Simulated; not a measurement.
# GeBP2: which structure is lowest, part 2 of 4

Which of 2 starting structures gives the lowest energy for GeBP2? Each is relaxed alike.

DFT PBE, scalar-relativistic, plane waves, PAW.

### 3 A loose first relaxation (candidate A)

Changes to input.yaml since step 2:

```diff
@@ -27 +27,6 @@
   eigenvalues: true
+relax:
+  adjacent_minimum: "off"
+  f_tol: 0.04
+  max_steps: 70
+  cell: { stress_tol: 0.4 }
```

The run is started by

```console
> dft run input.yaml --threads 1 --pin off --max-ram 2560MiB --backend cpu --events-out ev --progress --plain --runs-dir out
```

The program printed:

```text
Warning: RAYON_NUM_THREADS=1 ignored (pool sized by the plan → 1); use --threads N
Engine: dft, aarch64-unknown-linux-gnu
Pseudopotentials: kind: paw
Pseudopotential: Ge, paw, valence charge 14, recommended cutoff 420 eV (normal), Ge.paw
Pseudopotential: B, paw, valence charge 3, recommended cutoff 420 eV (normal), B.paw
Pseudopotential: P, paw, valence charge 5, recommended cutoff 420 eV (normal), P.paw
Functional definition: PBE
  parameter kappa = 0.804
  parameter beta = 0.06672455060314922
  exchange = pbe_x(kappa = kappa, mu = beta*pi^2/3)
  correlation = pbe_c(beta = beta)
Crystal: 8 atoms, lattice volume = 140.585 Å³
Basis set: ecut = 420 eV, 2759 PW (Γ), exchange–correlation on 60×60×120 points (8 copies of the dense FFT grid, shifted against one another)
Bands: 35, of which v1, the nominal top of the filled ones, is band 27 counted from 1 (26 counted from 0)
Symmetry: 24 space group operations
Space group: P63/mmc (ITA 194), of the structure as read, at distance tolerance 5.2e-5 Å
k-points: 14 of 72
Non-local potential: Ge, projectors of the file, l = 0: 2, l = 1: 2, l = 2: 3, l = 3: 1
Non-local potential: B, projectors of the file, l = 0: 2, l = 1: 2, l = 2: 1
Non-local potential: P, projectors of the file, l = 0: 2, l = 1: 2, l = 2: 2
PAW form: soft (Blöchl's): semilocal exchange-correlation on the pseudo side does not see the compensation charge
PAW one-centre angular grid: Ge, 590 points (default); XC on 64 Gauss nodes
PAW one-centre angular grid: B, 110 points (default); XC on 64 Gauss nodes
PAW one-centre angular grid: P, 110 points (default); XC on 64 Gauss nodes
Initial density: superposition of atomic densities (neutral atoms: chi_scale 0, normalization atom), corrected by the library's trained network
Initial wavefunctions: pseudopotential atomic-orbital guess
Functional: x = pbe(κ = 0.804, μ = 0.2195149727645171), c = pbe(β = 0.06672455060314922)
SCF iter   1: F=—  HF=-11914.454688 eV  |F-HF|=—  |Δ(HF+E_count)|=         —  Δρ=2.30e-3  dr2=1.20e-2  ethr=1.77e-3  ⟨swp⟩=6.6  Hψ=2150  notcnv=0
preconditioner: auto → Kerker (q_TF=auto, 2.326 Å⁻¹)  [metal: Δε(μ)=0.044 eV  Ē_g=7.050 eV  σ=0.100 eV  W_gap=0.24  n_scr=36 (ndim 8)  ℏωp=18.3 eV  f_vac=0.000  D(μ)=6.18/eV (n_scr^D=48)]
SCF iter   2: F=—  HF=-11914.451302 eV  |F-HF|=—  |Δ(HF+E_count)|=   3.39e-3  Δρ=1.31e-3  dr2=3.71e-3  ethr=2.23e-5  ⟨swp⟩=2.3  Hψ=896  notcnv=0
SCF iter   3: F=—  HF=-11914.451236 eV  |F-HF|=—  |Δ(HF+E_count)|=   6.69e-5  Δρ=4.58e-4  dr2=3.60e-4  ethr=6.87e-6  ⟨swp⟩=2.0  Hψ=839  notcnv=0
SCF iter   4: F=—  HF=-11914.450982 eV  |F-HF|=—  |Δ(HF+E_count)|=   2.53e-4  Δρ=1.76e-4  dr2=7.60e-5  ethr=6.66e-7  ⟨swp⟩=2.0  Hψ=836  notcnv=0
SCF iter   5: F=—  HF=-11914.450983 eV  |F-HF|=—  |Δ(HF+E_count)|=   2.28e-7  Δρ=5.64e-5  dr2=5.33e-6  ethr=1.41e-7  ⟨swp⟩=2.0  Hψ=841  notcnv=0
SCF iter   6: F=—  HF=-11914.450981 eV  |F-HF|=—  |Δ(HF+E_count)|=   1.28e-6  Δρ=1.69e-5  dr2=6.24e-7  ethr=9.86e-9  ⟨swp⟩=2.0  Hψ=845  notcnv=0
SCF iter   7: F=-11914.450981 eV  HF=-11914.450981 eV  |F-HF|=5.57e-9  |Δ(HF+E_count)|=   1.88e-7  Δρ=3.48e-6  dr2=2.72e-8  ethr=1.85e-10  ⟨swp⟩=10.0  Hψ=2253  notcnv=0
SCF 1 converged in 7 iterations: F = -11914.450981 eV  dr2 = 2.72e-8
relax step   1: F+E_penalty+E_count = -11914.45098146 eV  Δ(F+E_penalty+E_count) = +0.000e0 eV  max|allowed force component| = 3.576e-1 eV/Å  Δτ_max = 0.0000 Å  P = -11.541 GPa  Ω = 140.585 Å³  (7 SCF iters, dr2 threshold 1.00e-7 eV, accepted)
Crystal: 8 atoms, lattice volume = 123.473 Å³
Basis set: ecut = 420 eV, 2391 PW (Γ), exchange–correlation on 60×60×120 points (8 copies of the dense FFT grid, shifted against one another)
Initial density: handed on by an earlier stage of this run
Initial wavefunctions: those handed on with the density
iter 1 solved again at ethr=1.99e-4 eV; its pass at ethr=3.10e-3 eV (dr2=1.08e-1 eV) is discarded
SCF iter   1: F=—  HF=-11915.721242 eV  |F-HF|=—  |Δ(HF+E_count)|=         —  Δρ=6.90e-3  dr2=1.09e-1  ethr=1.99e-4  ⟨swp⟩=1.6  Hψ=2676  notcnv=0
preconditioner: auto → Kerker (q_TF=auto, 2.377 Å⁻¹)  [metal: Δε(μ)=0.040 eV  Ē_g=14.678 eV  σ=0.100 eV  W_gap=0.21  n_scr=36 (ndim 8)  ℏωp=24.6 eV  f_vac=0.000  D(μ)=6.14/eV (n_scr^D=48)]
SCF iter   2: F=—  HF=-11915.705233 eV  |F-HF|=—  |Δ(HF+E_count)|=   1.60e-2  Δρ=3.87e-3  dr2=3.36e-2  ethr=1.99e-4  ⟨swp⟩=1.1  Hψ=493  notcnv=0
SCF iter   3: F=—  HF=-11915.698423 eV  |F-HF|=—  |Δ(HF+E_count)|=   6.81e-3  Δρ=5.08e-4  dr2=5.14e-4  ethr=6.22e-5  ⟨swp⟩=2.0  Hψ=639  notcnv=0
SCF iter   4: F=—  HF=-11915.698426 eV  |F-HF|=—  |Δ(HF+E_count)|=   2.91e-6  Δρ=2.17e-4  dr2=6.99e-5  ethr=9.52e-7  ⟨swp⟩=2.1  Hψ=791  notcnv=0
SCF iter   5: F=—  HF=-11915.698377 eV  |F-HF|=—  |Δ(HF+E_count)|=   4.82e-5  Δρ=9.55e-5  dr2=1.54e-5  ethr=1.29e-7  ⟨swp⟩=2.0  Hψ=866  notcnv=0
SCF iter   6: F=—  HF=-11915.698380 eV  |F-HF|=—  |Δ(HF+E_count)|=   2.28e-6  Δρ=2.39e-5  dr2=1.23e-6  ethr=2.85e-8  ⟨swp⟩=3.0  Hψ=897  notcnv=0
SCF iter   7: F=-11915.698380 eV  HF=-11915.698380 eV  |F-HF|=3.42e-9  |Δ(HF+E_count)|=   3.67e-7  Δρ=4.92e-6  dr2=3.36e-8  ethr=1.48e-9  ⟨swp⟩=6.7  Hψ=1990  notcnv=0
SCF 2 converged in 7 iterations: F = -11915.698380 eV  dr2 = 3.36e-8
relax step   2: F+E_penalty+E_count = -11915.69837994 eV  Δ(F+E_penalty+E_count) = -1.247e0 eV  max|allowed force component| = 1.034e0 eV/Å  Δτ_max = 0.0449 Å  P = -6.763 GPa  Ω = 123.473 Å³  energy of the carried Pulay correction = +4.686e-3 eV  (7 SCF iters, dr2 threshold 8.00e-7 eV, accepted)
Crystal: 8 atoms, lattice volume = 111.626 Å³
Basis set: ecut = 420 eV, 2201 PW (Γ), exchange–correlation on 60×60×120 points (8 copies of the dense FFT grid, shifted against one another)
iter 1 solved again at ethr=4.56e-4 eV; its pass at ethr=3.10e-3 eV (dr2=2.46e-1 eV) is discarded
SCF iter   1: F=—  HF=-11916.931446 eV  |F-HF|=—  |Δ(HF+E_count)|=         —  Δρ=1.29e-2  dr2=2.48e-1  ethr=4.56e-4  ⟨swp⟩=1.1  Hψ=2751  notcnv=0
preconditioner: auto → Kerker (q_TF=auto, 2.417 Å⁻¹)  [metal: Δε(μ)=0.081 eV  Ē_g=15.122 eV  σ=0.100 eV  W_gap=0.40  n_scr=36 (ndim 8)  ℏωp=25.8 eV  f_vac=0.000  D(μ)=4.09/eV (n_scr^D=36)]
SCF iter   2: F=—  HF=-11916.887142 eV  |F-HF|=—  |Δ(HF+E_count)|=   4.43e-2  Δρ=6.50e-3  dr2=5.10e-2  ethr=4.56e-4  ⟨swp⟩=2.1  Hψ=608  notcnv=0
SCF iter   3: F=—  HF=-11916.877169 eV  |F-HF|=—  |Δ(HF+E_count)|=   9.97e-3  Δρ=1.39e-3  dr2=2.31e-3  ethr=9.44e-5  ⟨swp⟩=2.2  Hψ=626  notcnv=0
SCF iter   4: F=—  HF=-11916.876856 eV  |F-HF|=—  |Δ(HF+E_count)|=   3.13e-4  Δρ=4.38e-4  dr2=2.47e-4  ethr=4.27e-6  ⟨swp⟩=2.5  Hψ=850  notcnv=0
SCF iter   5: F=—  HF=-11916.876682 eV  |F-HF|=—  |Δ(HF+E_count)|=   1.74e-4  Δρ=2.04e-4  dr2=5.98e-5  ethr=4.57e-7  ⟨swp⟩=2.0  Hψ=856  notcnv=0
SCF iter   6: F=—  HF=-11916.876684 eV  |F-HF|=—  |Δ(HF+E_count)|=   2.28e-6  Δρ=4.59e-5  dr2=3.40e-6  ethr=1.11e-7  ⟨swp⟩=2.4  Hψ=754  notcnv=0
SCF iter   7: F=-11916.876685 eV  HF=-11916.876685 eV  |F-HF|=2.90e-8  |Δ(HF+E_count)|=   4.98e-7  Δρ=7.60e-6  dr2=6.61e-8  ethr=1.48e-9  ⟨swp⟩=7.1  Hψ=2146  notcnv=0
SCF 3 converged in 7 iterations: F = -11916.876685 eV  dr2 = 6.61e-8
relax step   3: F+E_penalty+E_count = -11916.87668475 eV  Δ(F+E_penalty+E_count) = -1.178e0 eV  max|allowed force component| = 1.163e0 eV/Å  Δτ_max = 0.1146 Å  P = +0.770 GPa  Ω = 111.626 Å³  energy of the carried Pulay correction = +8.305e-3 eV  (7 SCF iters, dr2 threshold 8.00e-7 eV, accepted)
[... from here on, the SCF cycles and remarks between the steps are left out ...]
relax step   4: F+E_penalty+E_count = -11917.48930132 eV  Δ(F+E_penalty+E_count) = -6.126e-1 eV  max|allowed force component| = 2.120e-1 eV/Å  Δτ_max = 0.1787 Å  P = +12.670 GPa  Ω = 104.539 Å³  energy of the carried Pulay correction = +1.064e-2 eV  (7 SCF iters, dr2 threshold 8.00e-7 eV, accepted)
relax step   5: F+E_penalty+E_count = -11917.96260798 eV  Δ(F+E_penalty+E_count) = -4.733e-1 eV  max|allowed force component| = 3.488e-1 eV/Å  Δτ_max = 0.0029 Å  P = +4.931 GPa  Ω = 112.377 Å³  energy of the carried Pulay correction = +8.066e-3 eV  (6 SCF iters, dr2 threshold 8.00e-7 eV, accepted)
relax step   6: F+E_penalty+E_count = -11918.24514266 eV  Δ(F+E_penalty+E_count) = -2.825e-1 eV  max|allowed force component| = 2.634e-1 eV/Å  Δτ_max = 0.0353 Å  P = +0.265 GPa  Ω = 118.173 Å³  energy of the carried Pulay correction = +6.264e-3 eV  (6 SCF iters, dr2 threshold 8.00e-7 eV, accepted)
relax step   7: F+E_penalty+E_count = -11918.65994864 eV  Δ(F+E_penalty+E_count) = -4.148e-1 eV  max|allowed force component| = 2.741e-1 eV/Å  Δτ_max = 0.0340 Å  P = -1.489 GPa  Ω = 120.089 Å³  energy of the carried Pulay correction = +5.686e-3 eV  (6 SCF iters, dr2 threshold 8.00e-7 eV, accepted)
relax step   8: F+E_penalty+E_count = -11919.14442066 eV  Δ(F+E_penalty+E_count) = -4.845e-1 eV  max|allowed force component| = 1.213e-1 eV/Å  Δτ_max = 0.0293 Å  P = -0.644 GPa  Ω = 120.351 Å³  energy of the carried Pulay correction = +5.608e-3 eV  (6 SCF iters, dr2 threshold 8.00e-7 eV, accepted)
relax step   9: F+E_penalty+E_count = -11919.49955314 eV  Δ(F+E_penalty+E_count) = -3.551e-1 eV  max|allowed force component| = 2.646e-1 eV/Å  Δτ_max = 0.0163 Å  P = +1.606 GPa  Ω = 119.130 Å³  energy of the carried Pulay correction = +5.975e-3 eV  (6 SCF iters, dr2 threshold 8.00e-7 eV, accepted)
relax step  10: F+E_penalty+E_count = -11919.61043893 eV  Δ(F+E_penalty+E_count) = -1.109e-1 eV  max|allowed force component| = 5.318e-1 eV/Å  Δτ_max = 0.0464 Å  P = +2.793 GPa  Ω = 120.197 Å³  energy of the carried Pulay correction = +5.654e-3 eV  (6 SCF iters, dr2 threshold 8.00e-7 eV, accepted)
relax step  11: F+E_penalty+E_count = -11919.57288808 eV  Δ(F+E_penalty+E_count) = +3.755e-2 eV  max|allowed force component| = 5.440e-1 eV/Å  Δτ_max = 0.0358 Å  P = -4.112 GPa  Ω = 126.951 Å³  energy of the carried Pulay correction = +3.685e-3 eV  (6 SCF iters, dr2 threshold 8.00e-7 eV, rejected (line search))
relax step  12: F+E_penalty+E_count = -11919.66069233 eV  Δ(F+E_penalty+E_count) = -5.025e-2 eV  max|allowed force component| = 6.247e-2 eV/Å  Δτ_max = 0.0178 Å  P = +0.270 GPa  Ω = 122.313 Å³  energy of the carried Pulay correction = +5.026e-3 eV  (7 SCF iters, accepted)
relax step  13: F+E_penalty+E_count = -11919.66131586 eV  Δ(F+E_penalty+E_count) = -6.235e-4 eV  max|allowed force component| = 5.177e-3 eV/Å  Δτ_max = 0.0029 Å  P = +0.022 GPa  Ω = 122.485 Å³  energy of the carried Pulay correction = +4.976e-3 eV  (6 SCF iters, dr2 threshold 2.44e-7 eV, accepted)
relax step  14: F+E_penalty+E_count = -11919.98988235 eV  Δ(F+E_penalty+E_count) = -3.286e-1 eV  max|allowed force component| = 1.268e-2 eV/Å  Δτ_max = 0.0000 Å  P = +2.566 GPa  Ω = 122.485 Å³  stress off target by 7.21e0 GPa  SCF on the basis re-selected at this cell (its energy is not comparable with the rows above)  (7 SCF iters)
relax step  15: F+E_penalty+E_count = -11920.12862357 eV  Δ(F+E_penalty+E_count) = -1.387e-1 eV  max|allowed force component| = 2.317e-2 eV/Å  Δτ_max = 0.0093 Å  P = +2.064 GPa  Ω = 125.102 Å³  energy of the carried Pulay correction = -8.998e-4 eV  (6 SCF iters, dr2 threshold 8.00e-7 eV, accepted)
relax step  16: F+E_penalty+E_count = -11920.31080239 eV  Δ(F+E_penalty+E_count) = -1.822e-1 eV  max|allowed force component| = 1.123e-1 eV/Å  Δτ_max = 0.0077 Å  P = +1.632 GPa  Ω = 127.998 Å³  energy of the carried Pulay correction = -1.842e-3 eV  (6 SCF iters, dr2 threshold 8.00e-7 eV, accepted)
relax step  17: F+E_penalty+E_count = -11920.45661892 eV  Δ(F+E_penalty+E_count) = -1.458e-1 eV  max|allowed force component| = 5.780e-3 eV/Å  Δτ_max = 0.0148 Å  P = +1.614 GPa  Ω = 130.521 Å³  energy of the carried Pulay correction = -2.619e-3 eV  (6 SCF iters, dr2 threshold 8.00e-7 eV, accepted)
relax step  18: F+E_penalty+E_count = -11920.51166493 eV  Δ(F+E_penalty+E_count) = -5.505e-2 eV  max|allowed force component| = 3.607e-2 eV/Å  Δτ_max = 0.0135 Å  P = +0.204 GPa  Ω = 134.850 Å³  energy of the carried Pulay correction = -4.031e-3 eV  (6 SCF iters, dr2 threshold 8.00e-7 eV, accepted)
relax step  19: F+E_penalty+E_count = -11920.51186478 eV  Δ(F+E_penalty+E_count) = -1.998e-4 eV  max|allowed force component| = 7.572e-2 eV/Å  Δτ_max = 0.0017 Å  P = +0.037 GPa  Ω = 135.236 Å³  energy of the carried Pulay correction = -4.145e-3 eV  (6 SCF iters, dr2 threshold 7.22e-7 eV, accepted)
relax step  20: F+E_penalty+E_count = -11920.51237583 eV  Δ(F+E_penalty+E_count) = -5.110e-4 eV  max|allowed force component| = 1.298e-2 eV/Å  Δτ_max = 0.0031 Å  P = -0.012 GPa  Ω = 135.541 Å³  energy of the carried Pulay correction = -4.250e-3 eV  (6 SCF iters, dr2 threshold 3.58e-7 eV, accepted)
relax step  21: F+E_penalty+E_count = -11920.53876208 eV  Δ(F+E_penalty+E_count) = -2.639e-2 eV  max|allowed force component| = 1.358e-2 eV/Å  Δτ_max = 0.0000 Å  P = +0.265 GPa  Ω = 135.541 Å³  stress off target by 6.64e-1 GPa  SCF on the basis re-selected at this cell (its energy is not comparable with the rows above)  (6 SCF iters)
relax step  22: F+E_penalty+E_count = -11920.54056296 eV  Δ(F+E_penalty+E_count) = -1.801e-3 eV  max|allowed force component| = 7.502e-3 eV/Å  Δτ_max = 0.0018 Å  P = +0.090 GPa  Ω = 136.323 Å³  energy of the carried Pulay correction = -2.508e-4 eV  (6 SCF iters, dr2 threshold 8.00e-7 eV, accepted)
iter 1 solved again at ethr=9.61e-7 eV; its pass at ethr=3.10e-3 eV (dr2=5.19e-4 eV) is discarded
SCF iter   1: F=—  HF=-11920.540702 eV  |F-HF|=—  |Δ(HF+E_count)|=         —  Δρ=1.25e-4  dr2=4.46e-7  ethr=9.61e-7  ⟨swp⟩=3.2  Hψ=3641  notcnv=0
eigensolver tolerance schedule: the retry pair's looser diagonalisation over-reported the residual by 1162.89 of it (diagonalisation noise at 0.56 of the residual, at the tolerance the schedule requests for it); recorded, not acted on — ethr = c·dr2/N_el stays at c = 1.0e-1
preconditioner: auto → Resta (q_TF=auto, 2.338 Å⁻¹)  ε∞=6.0  [insulator: Δε(μ)=0.177 eV  Ē_g=8.306 eV  σ=0.100 eV  W_gap=0.76  n_scr=38 (ndim 8)  ℏωp=18.5 eV  f_vac=0.000  D(μ)=4.22/eV (n_scr^D=38)  ε∞_Penn≈6.0]
SCF iter   2: F=—  HF=-11920.540776 eV  |F-HF|=—  |Δ(HF+E_count)|=   7.48e-5  Δρ=6.30e-5  dr2=1.19e-7  ethr=8.26e-10  ⟨swp⟩=3.2  Hψ=1004  notcnv=0
SCF iter   3: F=—  HF=-11920.540830 eV  |F-HF|=—  |Δ(HF+E_count)|=   5.37e-5  Δρ=5.33e-6  dr2=4.36e-9  ethr=2.20e-10  ⟨swp⟩=2.0  Hψ=886  notcnv=0
iter 4 did not close the SCF: its close was put off for the readings that it lacked (scf_convergence_deferred on its scf_iter line)
SCF iter   4: F=-11920.540830 eV  HF=-11920.540830 eV  |F-HF|=5.28e-11  |Δ(HF+E_count)|=   3.13e-7  Δρ=3.95e-7  dr2=1.51e-10  ethr=8.08e-12  ⟨swp⟩=2.0  Hψ=874  notcnv=0
iter 5 did not close the SCF: its close was put off for the readings that it lacked (scf_convergence_deferred on its scf_iter line)
SCF iter   5: F=-11920.540830 eV  HF=-11920.540830 eV  |F-HF|=2.55e-11  |Δ(HF+E_count)|=  8.00e-11  Δρ=1.30e-7  dr2=2.54e-11  ethr=1.00e-12  ⟨swp⟩=2.0  Hψ=863  notcnv=0
SCF iter   6: F=-11920.540830 eV  HF=-11920.540830 eV  |F-HF|=1.82e-12  |Δ(HF+E_count)|=  2.36e-11  Δρ=3.74e-8  dr2=3.15e-12  ethr=1.00e-12  ⟨swp⟩=4.2  Hψ=1580  notcnv=0
SCF 23 converged in 6 iterations: F = -11920.540830 eV  dr2 = 3.15e-12
relax step  23: F+E_penalty+E_count = -11920.54083038 eV  Δ(F+E_penalty+E_count) = -2.674e-4 eV  max|allowed force component| = 7.483e-3 eV/Å  Δτ_max = 0.0000 Å  P = +0.088 GPa  Ω = 136.323 Å³  stress off target by 1.62e-1 GPa  SCF on the basis re-selected at this cell (its energy is not comparable with the rows above)  (6 SCF iters)
basis re-selected at this cell: Δ(F+E_penalty+E_count) = -2.674e-4 eV, ΔP = -0.001 GPa vs the last step (what re-selecting the basis moved, of the pressure what is left beyond the Pulay correction that the steps carried, after the strain that the cell walked since its last selection, with what the two solves' SCF thresholds leave and, on support functions, any second-order correction that the steps lacked; it is no measure of the basis error at this ecutwfc). This SCF's stress stands 1.62e-1 GPa from its target on what of the cell is left free (relax.cell.stress_tol is 4.00e-1 GPa) and its largest allowed force component is 7.48e-3 eV/Å (relax.f_tol is 4.00e-2 eV/Å): within both
SCF converged after 6 iterations
Free energy (F): -11920.540830 eV
Harris-Foulkes:  -11920.540830 eV  (|F-HF|=1.82e-12)
Internal energy: -11920.519754 eV  (E = F + TS)
E sigma→0 (E₀):  -11920.530292 eV
Entropy (-TS):   -0.021076 eV (-2.635 meV/atom)
Fermi energy:    7.589633 eV
--- Per-component energies (eV) ---
  E_band       = -253.006999
  E_kinetic    = 587.764883
  E_local      = -5953.351959  (includes V_loc(G=0)·N_el)
  E_nonlocal   = 998.377227
  E_hartree    = 2608.561084
  E_xc         = -455.756731
  E_vxc        = -441.321235  (∫ρ·V_xc dr)
  E_paw        = -6474.189843  (= ΣΔE_a)
  E_vpaw       = -661.598780  (= ΣTr[D̂ρ^β])
  E_aug_tail   = 0.000682  (compensation charges beyond the density's cutoff)
  E_ewald      = -3231.925098
  E_smearing   = -0.021076  (= −TS)
  E_closure    = -0.000000  (closes the sum)
  Σ components = -11920.540830   (vs F -11920.540830, Δ=0.00e0)
--- Forces (eV/Å), atoms counted from 1 ---
  atom   1  Ge     0.00000000    -0.00000000     0.00000000
  atom   2  Ge    -0.00000000     0.00000000     0.00000000
  atom   3  B      0.00000000     0.00000000     0.00000000
  atom   4  B      0.00000000    -0.00000000     0.00000000
  atom   5  P     -0.00000000    -0.00000000    -0.00748347
  atom   6  P     -0.00000000     0.00000000    -0.00748347
  atom   7  P      0.00000000    -0.00000000     0.00748347
  atom   8  P      0.00000000     0.00000000     0.00748347
  max |Σ_I F_I| component: 2.78e-17 eV/Å
--- Stress (GPa, compression-positive) ---
        0.051146       0.000000       0.000000
        0.000000       0.051146       0.000000
        0.000000       0.000000       0.162489
  P = ⅓ Tr σ = 0.0883 GPa (0.883 kbar)
--- Band table (eV; the first three rows and the last of 14) ---
  k-point 0: bands = ["-16.0889", "-16.0889", "-15.9809", "-15.9809", "-15.9808", "-15.9808", "-15.8892", "-15.8892", "-15.8892", "-15.8892", "-7.0610", "-7.0002", "-3.9674", "-3.5621", "-0.4273", "0.8681", "3.5421", "5.8148", "5.8148", "5.8249", "5.8249", "6.4016", "7.0099", "8.0695", "8.0695", "8.0902", "8.0902", "8.9488", "9.4009", "9.6740", "9.6740", "9.7194", "9.7194", "9.7572", "12.9671"]
  k-point 1: bands = ["-16.0889", "-16.0889", "-15.9809", "-15.9809", "-15.9809", "-15.9809", "-15.8892", "-15.8892", "-15.8892", "-15.8892", "-7.0314", "-7.0314", "-3.7801", "-3.7801", "0.1398", "0.1398", "4.6878", "4.6878", "5.8198", "5.8198", "5.8198", "5.8198", "8.0797", "8.0797", "8.0797", "8.0797", "8.4418", "8.4418", "9.4880", "9.4880", "9.6967", "9.6967", "9.6967", "9.6967", "12.9830"]
  k-point 2: bands = ["-16.0840", "-16.0840", "-15.9847", "-15.9847", "-15.9817", "-15.9817", "-15.8877", "-15.8877", "-15.8787", "-15.8787", "-6.6672", "-6.6083", "-3.5671", "-3.1709", "-0.2099", "0.8338", "3.4275", "3.8141", "3.9636", "5.1459", "5.1807", "5.9646", "6.1065", "7.0420", "7.1165", "7.3275", "7.4294", "8.3884", "8.8505", "9.8041", "10.4865", "10.5332", "11.0400", "11.3330", "12.5739"]
  k-point 13: bands = ["-16.0665", "-16.0665", "-15.9931", "-15.9931", "-15.9897", "-15.9897", "-15.8704", "-15.8704", "-15.8546", "-15.8546", "-3.1327", "-3.1327", "-3.1190", "-3.1190", "-0.2581", "-0.2581", "1.1787", "1.1787", "1.5971", "1.5971", "2.8383", "2.8383", "4.5724", "4.5724", "5.3046", "5.3046", "7.4800", "7.4800", "8.6948", "8.6948", "10.9791", "10.9791", "11.5136", "11.5136", "12.7183"]
--- Relaxed structure (20 steps of the walk, 19 accepted, 3 SCFs on fresh bases) ---
  F+E_penalty+E_count = -11920.54083038 eV   max|allowed force component| = 7.483e-3 eV/Å   (the final SCF, on the basis selected at the relaxed cell)
  cell:  # Å, volume = 136.3233 Å³
    - [3.4495488795130784, -1.6899200813236975e-33, 0.0]
    - [-1.7247744397565392, 2.9873969612544724, 0.0]
    - [0.0, 0.0, 13.228625868573387]
  atoms:
    - { symbol: Ge, position: [2.340699502584399e-32, 5.313785636306356e-32, 0.25] }
    - { symbol: Ge, position: [-2.2503509801857326e-32, -5.008184136200215e-32, 0.7500000000000001] }
    - { symbol: B, position: [0.33333333333333337, 0.6666666666666667, 0.25] }
    - { symbol: B, position: [0.6666666666666667, 0.33333333333333337, 0.7500000000000001] }
    - { symbol: P, position: [0.33333333333333337, 0.6666666666666667, 0.5460099238746136] }
    - { symbol: P, position: [0.6666666666666667, 0.33333333333333337, 0.0460099238746135] }
    - { symbol: P, position: [0.33333333333333337, 0.6666666666666667, 0.9539900761253867] }
    - { symbol: P, position: [0.6666666666666667, 0.33333333333333337, 0.4539900761253865] }
```

It took 1.9 min on 1 thread of Arm Neoverse V1, shared host; peak memory 0.4 GiB.

The steps of the relaxation:

```csv
step,E - E(step 1) (eV/cell),largest force component (eV/Å),pressure (GPa),volume (Å³)
1,0.0000,0.3576,-11.54,140.58
2,-1.2474,1.0338,-6.76,123.47
3,-2.4257,1.1627,0.77,111.63
4,-3.0383,0.2120,12.67,104.54
5,-3.5116,0.3488,4.93,112.38
6,-3.7942,0.2634,0.26,118.17
7,-4.2090,0.2741,-1.49,120.09
8,-4.6934,0.1213,-0.64,120.35
9,-5.0486,0.2646,1.61,119.13
10,-5.1595,0.5318,2.79,120.20
11,-5.1219,0.5440,-4.11,126.95
12,-5.2097,0.0625,0.27,122.31
13,-5.2103,0.0052,0.02,122.49
14,-5.5389,0.0127,2.57,122.49
15,-5.6776,0.0232,2.06,125.10
16,-5.8598,0.1123,1.63,128.00
17,-6.0056,0.0058,1.61,130.52
18,-6.0607,0.0361,0.20,134.85
19,-6.0609,0.0757,0.04,135.24
20,-6.0614,0.0130,-0.01,135.54
21,-6.0878,0.0136,0.26,135.54
22,-6.0896,0.0075,0.09,136.32
23,-6.0898,0.0075,0.09,136.32
```

Step 1 is the start. Steps 14, 21, 23 each repeat the geometry before them on a plane-wave basis chosen anew, so the energy can jump there without any move. Step 11 was tried and not accepted.

|  | before | after | change |
| --- | --- | --- | --- |
| a (Å) | 4.337 | 3.450 | -20.5 % |
| b (Å) | 4.337 | 3.450 | -20.5 % |
| c (Å) | 8.632 | 13.229 | +53.3 % |
| volume (Å³/atom) | 17.57 | 17.04 | -3.0 % |
| shortest distance (Å) | 2.504 | 1.992 | -20.5 % |
| space group (0.01 Å) | P6_3/mmc | P6_3/mmc | same |

Forces and stress were held to the start's 24 operations: a distortion of lower symmetry was not tested.

[end of part 2 of 4]
